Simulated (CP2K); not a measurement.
**PBE/DZVP-MOLOPT-SR-GTH (core potential) run of Ge2H6 (digermane)**

Aim: the vertical ionisation energy of Ge2H6 (digermane) at PBE/DZVP-MOLOPT-SR-GTH (core potential), from 2 runs. 

The results are computed with CP2K 2026.2.

1 further run of the same task is left out (set aside as unsound or not needed).

### 1 The system as given

Ge2H6: 8 atoms, total charge 0, spin state singlet. SMILES: `[GeH3][GeH3]`. The coordinates come from a PBE0-D4/def2-TZVP relaxation.

Bond lengths: Ge1–Ge2 2.420 Å, Ge1–H3 1.537 Å, Ge1–H4 1.537 Å, Ge1–H5 1.537 Å, Ge2–H6 1.537 Å, Ge2–H7 1.537 Å, Ge2–H8 1.537 Å. Some angles: Ge1–Ge2–H6 110.3°, Ge1–Ge2–H7 110.3°, Ge1–Ge2–H8 110.3°, Ge2–Ge1–H3 110.3°, Ge2–Ge1–H4 110.3°, Ge2–Ge1–H5 110.3°, H6–Ge2–H7 108.6°, H6–Ge2–H8 108.6°, H7–Ge2–H8 108.6°, H3–Ge1–H4 108.6°.

### 2 The energy at PBE/DZVP-MOLOPT-SR-GTH (core potential)

File run.inp:

```
&GLOBAL
   PROJECT_NAME run
   RUN_TYPE ENERGY
   PRINT_LEVEL MEDIUM
&END GLOBAL

&FORCE_EVAL
   METHOD Quickstep
   &DFT
      BASIS_SET_FILE_NAME BASIS_MOLOPT
      POTENTIAL_FILE_NAME GTH_POTENTIALS
      CHARGE 0
      MULTIPLICITY 1
      &QS
         METHOD GPW
         EPS_DEFAULT 1.0E-10
      &END QS
      &MGRID
         CUTOFF 400
         REL_CUTOFF 50
         NGRIDS 4
      &END MGRID
      ! cluster boundary conditions
      &POISSON
         PERIODIC NONE
         POISSON_SOLVER MULTIPOLE
      &END POISSON
      ! SCF settings
      &SCF
         SCF_GUESS ATOMIC
         EPS_SCF 1.0E-06
         MAX_SCF 40
         &OT ON
            MINIMIZER DIIS
            PRECONDITIONER FULL_SINGLE_INVERSE
         &END OT
         &OUTER_SCF
            EPS_SCF 1.0E-06
            MAX_SCF 5
         &END OUTER_SCF
      &END SCF
      ! exchange and correlation
      &XC
         &XC_FUNCTIONAL PBE
         &END XC_FUNCTIONAL
      &END XC
      ! extra output
      &PRINT
         &MOMENTS
            PERIODIC F
            REFERENCE COM
            MAX_MOMENT 1
         &END MOMENTS
         &MO_CUBES
            NLUMO 3
            NHOMO -1
            WRITE_CUBE F
         &END MO_CUBES
         &HIRSHFELD OFF
         &END HIRSHFELD
      &END PRINT
   &END DFT
   &SUBSYS
      ! vacuum box
      &CELL
         ABC [angstrom] 11.2 10.2 11.1
         PERIODIC NONE
      &END CELL
      &COORD
         Ge     5.031430     5.379775     4.521420
         Ge     6.169730     4.815955     6.581320
         H      5.240050     4.272635     3.475540
         H      3.523110     5.540185     4.771280
         H      5.577370     6.699835     3.953480
         H      5.968010     5.926965     7.624460
         H      7.676890     4.647405     6.329860
         H      5.618050     3.500165     7.153600
      &END COORD
      &KIND Ge
         BASIS_SET DZVP-MOLOPT-SR-GTH-q4
         POTENTIAL GTH-PBE-q4
      &END KIND
      &KIND H
         BASIS_SET DZVP-MOLOPT-SR-GTH-q1
         POTENTIAL GTH-PBE-q1
      &END KIND
   &END SUBSYS
&END FORCE_EVAL
```

The run is started by

```console
$ OMP_NUM_THREADS=1 cp2k.psmp -i run.inp -o run.out
```

The program printed:

```text
CP2K| version string:                                       CP2K version 2026.2
[...]
 GLOBAL| Method name                                                        CP2K
[...]
 GLOBAL| Run type                                                         ENERGY
[...]
 DFT| Spin restricted Kohn-Sham (RKS) calculation                            RKS
 DFT| Multiplicity                                                             1
[...]
 DFT| Charge                                                                   0
[...]
 FUNCTIONAL| PBE:
 QS| Method:                                                                 GPW
[...]
 QS| Density cutoff [a.u.]:                                                200.0
[...]
 QS| Relative density cutoff [a.u.]:                                        25.0
[...]
                             - Atoms:                                          8
[...]
                             - Spherical basis functions:                     56
[...]
 Number of electrons:                                                         14
[...]
     1 OT DIIS     0.80E-01    3.0     0.16517137       -10.1616714818 -1.02E+01
[...]
    20 OT DIIS     0.80E-01    2.9     0.00000068       -11.3044589767 -6.51E-11
  *** SCF run converged in    20 steps ***
[...]
  Overlap energy of the core charge distribution:               0.00000375929959
  Self energy of the core charge distribution:                -25.17957215463134
  Core Hamiltonian energy:                                      6.91936521779037
  Hartree energy:                                              11.34565796943746
  Exchange-correlation energy:                                 -4.38991376859068
  Total energy:                                               -11.30445897669460
[...]
                     Mulliken Population Analysis
 #  Atom  Element  Kind  Atomic population                           Net charge
       1     Ge       1          4.232609                             -0.232609
       2     Ge       1          4.232613                             -0.232613
       3     H        2          0.922517                              0.077483
       4     H        2          0.922429                              0.077571
       5     H        2          0.922442                              0.077558
       6     H        2          0.922513                              0.077487
       7     H        2          0.922431                              0.077569
       8     H        2          0.922446                              0.077554
 # Total charge                             14.000000                 -0.000000
[...]
  Dipole moment [Debye]
    X= -0.1421786E-04 Y=  0.6774784E-04 Z= -0.1897702E-04  Total=      0.0000718
[...]
 HOMO - LUMO gap [eV] :    6.917095
 ENERGY| Total FORCE_EVAL ( QS ) energy [hartree]            -11.304458976694598
[...]
```

Wall time 63 s (1 thread of Intel Xeon at 2.70GHz, shared host); peak memory 0.96 GiB.

### 3 The doublet cation, same level

File molecule.xyz:

```xyz
8

Ge    -0.569150     0.281910    -1.029950
Ge     0.569150    -0.281910     1.029950
H     -0.360530    -0.825230    -2.075830
H     -2.077470     0.442320    -0.780090
H     -0.023210     1.601970    -1.597890
H      0.367430     0.829100     2.073090
H      2.076310    -0.450460     0.778490
H      0.017470    -1.597700     1.602230
```

File mol.inp:

```
&GLOBAL
   PROJECT mol
   RUN_TYPE ENERGY
   PRINT_LEVEL MEDIUM
&END GLOBAL

&FORCE_EVAL
   METHOD Quickstep
   &DFT
      BASIS_SET_FILE_NAME BASIS_MOLOPT
      POTENTIAL_FILE_NAME GTH_POTENTIALS
      CHARGE 1
      MULTIPLICITY 2
      SPIN_POLARIZED T
      &QS
         METHOD GPW
         EPS_DEFAULT 1.0E-10
      &END QS
      &MGRID
         CUTOFF 400
         REL_CUTOFF 50
         NGRIDS 4
      &END MGRID
      &POISSON
         PERIODIC NONE
         POISSON_SOLVER MULTIPOLE
      &END POISSON
      &SCF
         SCF_GUESS ATOMIC
         EPS_SCF 1.0E-05
         MAX_SCF 40
         &OT
            MINIMIZER DIIS
            PRECONDITIONER FULL_ALL
         &END OT
         &OUTER_SCF
            EPS_SCF 1.0E-05
            MAX_SCF 2
         &END OUTER_SCF
      &END SCF
      &XC
         &XC_FUNCTIONAL PBE
         &END XC_FUNCTIONAL
      &END XC
      &PRINT
         &MOMENTS
            PERIODIC F
            REFERENCE COM
            MAX_MOMENT 1
         &END MOMENTS
         &MO_CUBES
            NLUMO 2
            NHOMO -1
            WRITE_CUBE F
         &END MO_CUBES
         &HIRSHFELD OFF
         &END HIRSHFELD
      &END PRINT
   &END DFT
   &SUBSYS
      &CELL
         ABC 11.2 10.2 11.1
         PERIODIC NONE
      &END CELL
      &TOPOLOGY
         COORD_FILE_NAME molecule.xyz
         COORD_FILE_FORMAT XYZ
         &CENTER_COORDINATES
         &END CENTER_COORDINATES
      &END TOPOLOGY
      &KIND Ge
         BASIS_SET DZVP-MOLOPT-SR-GTH-q4
         POTENTIAL GTH-PBE-q4
      &END KIND
      &KIND H
         BASIS_SET DZVP-MOLOPT-SR-GTH-q1
         POTENTIAL GTH-PBE-q1
      &END KIND
   &END SUBSYS
&END FORCE_EVAL
```

The run is started by

```console
$ OMP_NUM_THREADS=1 cp2k.psmp mol.inp > mol.out
```

The program printed (excerpt; [...] marks lines left out):

```text
CP2K| version string:                                       CP2K version 2026.2
[...]
 GLOBAL| Method name                                                        CP2K
[...]
 GLOBAL| Run type                                                         ENERGY
[...]
 DFT| Spin unrestricted (spin-polarized) Kohn-Sham calculation               UKS
 DFT| Multiplicity                                                             2
[...]
 DFT| Charge                                                                   1
[...]
 FUNCTIONAL| PBE:
 QS| Method:                                                                 GPW
[...]
 QS| Density cutoff [a.u.]:                                                200.0
[...]
 QS| Relative density cutoff [a.u.]:                                        25.0
[...]
                             - Atoms:                                          8
[...]
                             - Spherical basis functions:                     56
[...]
 Number of electrons:                                                          7
[...]
     1 OT DIIS     0.15E+00    4.9     0.10439237        -9.9118623555 -9.91E+00
[...]
     8 OT DIIS     0.15E+00   20.5     0.00000938       -10.9436486240 -2.25E-07
  *** SCF run converged in     8 steps ***
[...]
  Overlap energy of the core charge distribution:               0.00000375929959
  Self energy of the core charge distribution:                -25.17957215463134
  Core Hamiltonian energy:                                      6.64957743986346
  Hartree energy:                                              11.68005281316292
  Exchange-correlation energy:                                 -4.09371048167132
  Total energy:                                               -10.94364862397669
[...]
                     Mulliken Population Analysis
 #  Atom  Element  Kind  Atomic population (alpha,beta) Net charge  Spin moment
       1     Ge       1         2.123520     1.727397     0.149082     0.396123
       2     Ge       1         2.123534     1.727391     0.149075     0.396142
       3     H        2         0.458725     0.424514     0.116761     0.034211
       4     H        2         0.458898     0.423965     0.117137     0.034932
[...]
  Dipole moment [Debye]
    X=  0.9398235E-04 Y=  0.3248542E-03 Z= -0.1014373E-03  Total=      0.0003531
[...]
 HOMO - LUMO gap [eV] :    0.854329
 ENERGY| Total FORCE_EVAL ( QS ) energy [hartree]            -10.943648623976689
[...]
```

Run time: 7.1 min. Hardware: 1 thread of Intel Xeon at 2.70GHz, shared host; peak memory 1.2 GiB.

### 4 What came out

Level: PBE/DZVP-MOLOPT-SR-GTH (core potential).

```
                                          quantity         value
                       singlet Ge2H6: total energy  -11.30446 Eh
                      singlet Ge2H6: dipole moment        0.00 D
                        singlet Ge2H6: HOMO energy      -6.74 eV
                        singlet Ge2H6: LUMO energy       0.18 eV
                      singlet Ge2H6: HOMO–LUMO gap       6.92 eV
                      doublet cation: total energy  -10.94365 Eh
doublet cation: HOMO energy (highest over α and β)     -13.67 eV
 doublet cation: LUMO energy (lowest over α and β)     -12.81 eV
                              doublet cation: ⟨S²⟩         0.752
vertical ionisation energy (to the doublet cation)      9.818 eV
```

In words: The vertical ionisation energy comes to 9.82 eV (226 kcal/mol). The negative HOMO energy of the first species, 6.74 eV, lies 3.08 eV below that difference.
